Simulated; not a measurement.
# H6W: molecular dynamics, part 2 of 2

Purpose: to follow the molecule's vibrations and see whether its bonds hold. The start is relaxed first. Runs: 138 steps of 0.25 fs under a Langevin thermostat at 1000 K; 150 steps of 0.5 fs at constant energy, with velocities drawn for 1500 K.

RKS PBE-D4/def2-SVP. Earlier steps stand in the parts before.

## (7) Run 2

150 steps of 0.5 fs at constant energy, with velocities drawn for 1500 K, from the relaxed start.

input.yaml reads:

```yaml
crystal:
  periodic: [false, false, false]
  atoms:
    - { symbol: W, position_ang: [0.0, 0.0, 0.0] }
    - { symbol: H, position_ang: [0.0, 0.0, 1.828265] }
    - { symbol: H, position_ang: [1.828265, 0.0, 0.0] }
    - { symbol: H, position_ang: [0.0, 1.828265, 0.0] }
    - { symbol: H, position_ang: [-1.828265, 0.0, 0.0] }
    - { symbol: H, position_ang: [0.0, -1.828265, 0.0] }
    - { symbol: H, position_ang: [0.0, 0.0, -1.828265] }
basis:
  gaussian: { orbitals: def2-SVP }
hamiltonian:
  xc: pbe
  dispersion: d4
md:
  timestep: 0.5
  n_steps: 150
  ensemble: nve
  temperature: 1500.0
  initial_velocities: maxwell_boltzmann
  seed: 471183
```

Run with:

```bash
$ dft run input.yaml --threads 1 --pin off --max-ram 2048MiB --backend cpu --events-out ev --progress --plain --runs-dir out
```

Log, shortened:

```text
Warning: RAYON_NUM_THREADS=1 ignored (pool sized by the plan → 1); use --threads N
[...]
Functional definition: PBE
[...]
655 factors; their error is unknown
[...]
mean field -1913.54581012 eV, -70.3215114741 hartree, gradient 1.4e-7 eV, S^2 0.000000; 13 other end points of the search recorded, 0 dependent functions left out
[...]
reference -1913.54587349 eV, -70.3215138028 hartree; 10, 10 occupied and 52, 52 virtual orbitals, 655 factors
md step     0: t =     0.00 fs  T =  1500.0 K  F+E_penalty+E_count = -1913.65706972 eV  E_kin = 0.969450 eV  conserved = -1912.68761973 eV  (669 SCF iters)
[...]
md step    19: t =     9.50 fs  T =  6059.8 K  F+E_penalty+E_count = -1916.60559602 eV  E_kin = 3.916456 eV  conserved = -1912.68914001 eV  (33 SCF iters, 27 dispersion substeps)
[...]
md step    38: t =    19.00 fs  T =  8173.4 K  F+E_penalty+E_count = -1917.97801216 eV  E_kin = 5.282474 eV  conserved = -1912.69553854 eV  (38 SCF iters, 29 dispersion substeps)
[...]
md step    57: t =    28.50 fs  T =  4274.1 K  F+E_penalty+E_count = -1915.45070514 eV  E_kin = 2.762332 eV  conserved = -1912.68837360 eV  (67 SCF iters, 31 dispersion substeps)
[...]
md step    74: t =    37.00 fs  T =  5862.7 K  F+E_penalty+E_count = -1916.48521680 eV  E_kin = 3.789044 eV  conserved = -1912.69617248 eV  (40 SCF iters, 31 dispersion substeps)
md step    75: t =    37.50 fs  T =  5785.8 K  F+E_penalty+E_count = -1916.43452655 eV  E_kin = 3.739334 eV  conserved = -1912.69519229 eV  (41 SCF iters, 31 dispersion substeps)
```

## (8) The output, continued: dynamics from the start

The log, continued, shortened:

```text
md step    76: t =    38.00 fs  T =  5600.0 K  F+E_penalty+E_count = -1916.31275440 eV  E_kin = 3.619271 eV  conserved = -1912.69348313 eV  (40 SCF iters, 31 dispersion substeps)
[...]
md step    94: t =    47.00 fs  T =  4917.8 K  F+E_penalty+E_count = -1915.87137041 eV  E_kin = 3.178405 eV  conserved = -1912.69296579 eV  (51 SCF iters, 31 dispersion substeps)
[...]
md step   112: t =    56.00 fs  T =  4832.4 K  F+E_penalty+E_count = -1915.81970521 eV  E_kin = 3.123187 eV  conserved = -1912.69651775 eV  (55 SCF iters, 31 dispersion substeps)
[...]
md step   130: t =    65.00 fs  T =  4640.4 K  F+E_penalty+E_count = -1915.68575795 eV  E_kin = 2.999079 eV  conserved = -1912.68667898 eV  (58 SCF iters, 29 dispersion substeps)
[...]
md step   150: t =    75.00 fs  T =  5755.2 K  F+E_penalty+E_count = -1916.41443475 eV  E_kin = 3.719559 eV  conserved = -1912.69487543 eV  (148 SCF iters, 29 dispersion substeps)
Total energy: -1916.41448629 eV, -70.4269333789 hartree
Atom 0 at     0.001291    -0.009043     0.031022 Å, force    -1.431798     0.763915    -0.270889 eV/Å
Atom 1 at     0.938442     0.186370     1.374630 Å, force    -1.083902    -2.143111     3.425725 eV/Å
Atom 2 at     1.375870     0.635904     0.899823 Å, force     1.860880     1.534712    -2.632794 eV/Å
Atom 3 at    -0.460838     1.660989    -0.054921 Å, force    -0.119175    -0.331588    -0.421217 eV/Å
Atom 4 at    -1.905375    -0.011679    -3.108160 Å, force     1.375850    -1.489820    -3.621566 eV/Å
Atom 5 at     1.387539    -0.441864    -0.771294 Å, force     0.758039     0.164682    -0.146262 eV/Å
Atom 6 at    -1.571179    -0.380441    -3.997819 Å, force    -1.359894     1.501209     3.667003 eV/Å
Dipole moment:    -0.312708    -0.266524     0.050575 e Å
```

It took 6.2 min on 1 thread of Arm Neoverse V1, shared host; peak memory 0.12 GiB.

## (9) What the atoms did

One step in 8; energies are changes from step 0:

```
time (fs)  T (K)  potential energy change (meV/atom)  total energy change (meV/atom)
      0.0   1500                                 0.0                            0.00
      4.0   2040                               -49.7                            0.22
      8.0   4802                              -304.9                           -0.07
     12.0   7709                              -573.8                           -0.57
     16.0   6812                              -488.9                            1.55
     20.0   7997                              -601.5                           -1.67
     24.0   6022                              -418.8                           -1.36
     28.0   4314                              -260.3                           -0.47
     32.0   4712                              -297.1                           -0.54
     36.0   5593                              -378.9                           -1.04
     40.0   4673                              -292.7                            0.28
     44.0   4966                              -319.1                            0.98
     48.0   4264                              -255.3                           -0.15
     52.0   3831                              -216.3                           -1.01
     56.0   4832                              -308.9                           -1.27
     60.0   4950                              -318.9                           -0.38
     64.0   4940                              -318.7                           -1.10
     68.0   5488                              -367.9                            0.24
     72.0   4672                              -291.8                            1.06
     75.0   5755                              -393.9                           -1.04
```

time (fs), T (K) and a bar:
```
      0.0       1500 
      3.5       1846 ##
      6.5       3575 #########
     10.0       6456 ######################
     13.0       7959 #############################
     16.5       6885 ########################
     19.5       8183 ##############################
     23.0       6561 #######################
     26.0       4012 ###########
     29.5       4221 ############
     32.5       4770 ###############
     36.0       5593 ##################
     39.0       5073 ################
     42.5       5151 ################
     45.5       5341 #################
     49.0       3700 ##########
     52.0       3831 ##########
     55.5       5011 ################
     58.5       4222 ############
     62.0       4771 ###############
     65.0       4640 ##############
     68.5       6013 ####################
     71.5       5009 ################
     75.0       5755 ###################
```

Bonds that form or break, judged by distance (formed within 1.15 times the sum of covalent radii and held on average over 12 fs, broken when stretched by half; pairs already stretched at the start don't count as bonds):

| time (fs) | bond | event |
| --- | --- | --- |
| 32.5 | H5–H7 | forms |
| 37.5 | W1–H7 | breaks |
| 49.0 | W1–H5 | breaks |

## (10) Snapshots as a file

Extended XYZ, with forces in eV/Å:

```xyz
7
time_fs=9.5 T=6060 dE=-2.9485
W    -0.006    0.008   -0.002    2.335   -1.508    2.276
H    -0.003   -0.456    2.027   -0.736    0.086   -1.418
H     1.932   -0.072   -0.425   -2.304   -0.307   -0.207
H     0.673    1.632    0.263   -0.276   -0.579    0.412
H    -1.592   -0.678   -0.509    0.889    0.689   -0.488
H     0.070   -1.853    0.735    0.727    2.220   -0.443
H    -0.017    0.041   -1.767   -0.635   -0.601   -0.132
7
time_fs=19.0 T=8173 dE=-4.3209
W    -0.006    0.014    0.003    1.336    1.765    2.481
H    -0.562   -0.978    1.284   -0.269   -0.386   -0.748
H     0.986   -0.556   -1.217    0.854   -0.207    0.088
H     1.185    1.157    0.951   -0.951   -0.953   -0.471
H    -0.994   -1.042   -1.358   -0.612    0.154    0.314
H     0.822   -0.719    1.407   -0.120    0.534   -1.242
H    -0.401   -0.388   -1.658   -0.237   -0.907   -0.423
7
time_fs=28.0 T=4314 dE=-1.8222
W     0.000    0.020    0.011   -0.661   -4.090   -1.551
H    -1.301   -1.407    0.262    1.426    1.281    0.345
H     0.715   -0.921   -1.598    0.079    1.248    1.792
H     0.831    0.735    1.441    0.138    0.786    0.155
H    -1.358   -1.501   -1.548    1.285    2.337    0.275
H     1.632    0.206    1.315   -1.344   -0.499   -1.281
H    -0.544   -0.722   -1.808   -0.924   -1.063    0.264
7
time_fs=37.5 T=5786 dE=-2.7775
W     0.004    0.015    0.018   -0.358    3.560   -0.440
H    -1.173   -1.079   -0.284   -0.895   -2.139    1.570
H     1.111   -0.642   -1.042    0.832    0.090   -0.362
H     0.080    1.114    1.507    0.697   -0.778   -0.932
H    -1.378   -0.877   -1.488    0.866   -1.651   -2.482
H     1.714    0.199    0.311   -0.415   -0.877    0.890
H    -1.107   -1.363   -2.303   -0.725    1.796    1.756
7
time_fs=47.0 T=4918 dE=-2.2143
W     0.001    0.016    0.023   -0.310   -2.729   -0.465
H    -1.076   -1.551    0.516    1.096    1.821   -0.306
H     2.070   -0.326   -0.972   -1.000    0.514   -0.145
H    -0.221    1.288    1.142    0.301    0.101   -0.037
H    -1.083   -0.662   -2.386   -2.538   -1.896    0.005
H     2.005   -0.403   -0.141   -0.372    0.055    0.775
H    -1.840   -1.246   -2.378    2.824    2.133    0.173
7
time_fs=56.0 T=4832 dE=-2.1626
W    -0.004    0.010    0.023    0.998    0.549   -0.014
H    -0.430   -1.160    1.205    0.310    0.043   -0.081
H     2.167   -0.009   -0.600   -0.671    0.221   -0.238
H    -0.243    1.480    0.911   -0.265   -0.417   -0.190
H    -1.428   -0.880   -3.232   -1.167    1.121    2.873
H     2.453   -0.605   -0.154   -0.549   -0.421    0.381
H    -1.762   -0.569   -2.388    1.344   -1.097   -2.731
7
time_fs=65.5 T=4481 dE=-1.9231
W    -0.003    0.001    0.023    2.590   -0.838    2.226
H     0.525   -0.456    1.813   -0.648    0.271   -2.039
H     1.688    0.349    0.187    0.083   -0.288    0.038
H    -0.407    1.619    0.564    0.227   -0.369   -0.605
H    -2.081   -0.733   -3.254    3.173    2.130    0.491
H     2.147   -0.730   -0.378   -2.320    1.208    0.290
H    -1.274   -0.193   -3.145   -3.104   -2.114   -0.403
7
time_fs=75.0 T=5755 dE=-2.7574
W     0.001   -0.009    0.031   -1.432    0.764   -0.271
H     0.938    0.186    1.375   -1.084   -2.143    3.426
H     1.376    0.636    0.900    1.861    1.535   -2.633
H    -0.461    1.661   -0.055   -0.119   -0.332   -0.421
H    -1.905   -0.012   -3.108    1.376   -1.490   -3.622
H     1.387   -0.442   -0.771    0.758    0.165   -0.146
H    -1.571   -0.380   -3.998   -1.360    1.501    3.667
```

On run 2: The temperature starts at 1500 K and averages 4853 K in the second half, where it ranges from 3522 to 6820 K; the forces at the start vanish, yet the potential energy falls by 310 meV/atom, so the start was an unstable point that the random velocities left. The total energy strays from its start by at most 3.36 meV/atom, 0.7 % of the mean kinetic energy, so a step of 0.5 fs is short enough over this time. Bonds change: the first event comes at 32.5 fs (H5–H7 forms). By that distance rule the pieces at the end are H4W + H2; a long dative bond can count as broken.

## (11) Summary of results

The summary covers parts 1 to 2.

| quantity | value |
| --- | --- |
| relaxation of the start | 4 moves, 0.500 eV lower |
| run 1: length | 138 steps of 0.25 fs |
| run 1: temperature, first and last step | 857 and 3673 K |
| run 1: temperature, second half | mean 4132 K, from 2266 to 6848 K |
| run 1: potential energy, second half | -519 meV/atom from this run's first step |
| run 1: bonds formed or broken | 0 |
| run 2: length | 150 steps of 0.5 fs |
| run 2: temperature, first and last step | 1500 and 5755 K |
| run 2: temperature, second half | mean 4853 K, from 3522 to 6820 K |
| run 2: potential energy, second half | -310 meV/atom from this run's first step |
| run 2: largest change of the total energy | 3.36 meV/atom |
| run 2: bonds formed or broken | 3 |
| run 2: pieces by a distance rule, start and end | H6W → H4W + H2 |

Mean temperatures of the second halves: 4132 K, 4853 K. Bonds changed in run 2. Averages from a run of 75 fs with 7 atoms are rough. The nuclei move classically, without zero-point motion, which matters most for hydrogen.
